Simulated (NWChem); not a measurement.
C3H5F; SMILES C1C(C1)F

Computed with NWChem. Structure relaxed at the PBE-D3(BJ)/def2-SVP level. Level: PBE/def2-SVP with COSMO at NWChem's default radii, gas-phase geometry; rows give the dielectric constant.

| dielectric constant | electrostatic solvation energy (kcal/mol) | dipole in solution (D) |
|---|---|---|
| 4.8 | -1.8 | 1.72 |
| 20.7 | -2.2 | 1.78 |
| 25.0 | -2.2 | 1.79 |
| 37.5 | -2.3 | 1.79 |
| 78.4 | -2.3 | 1.80 |
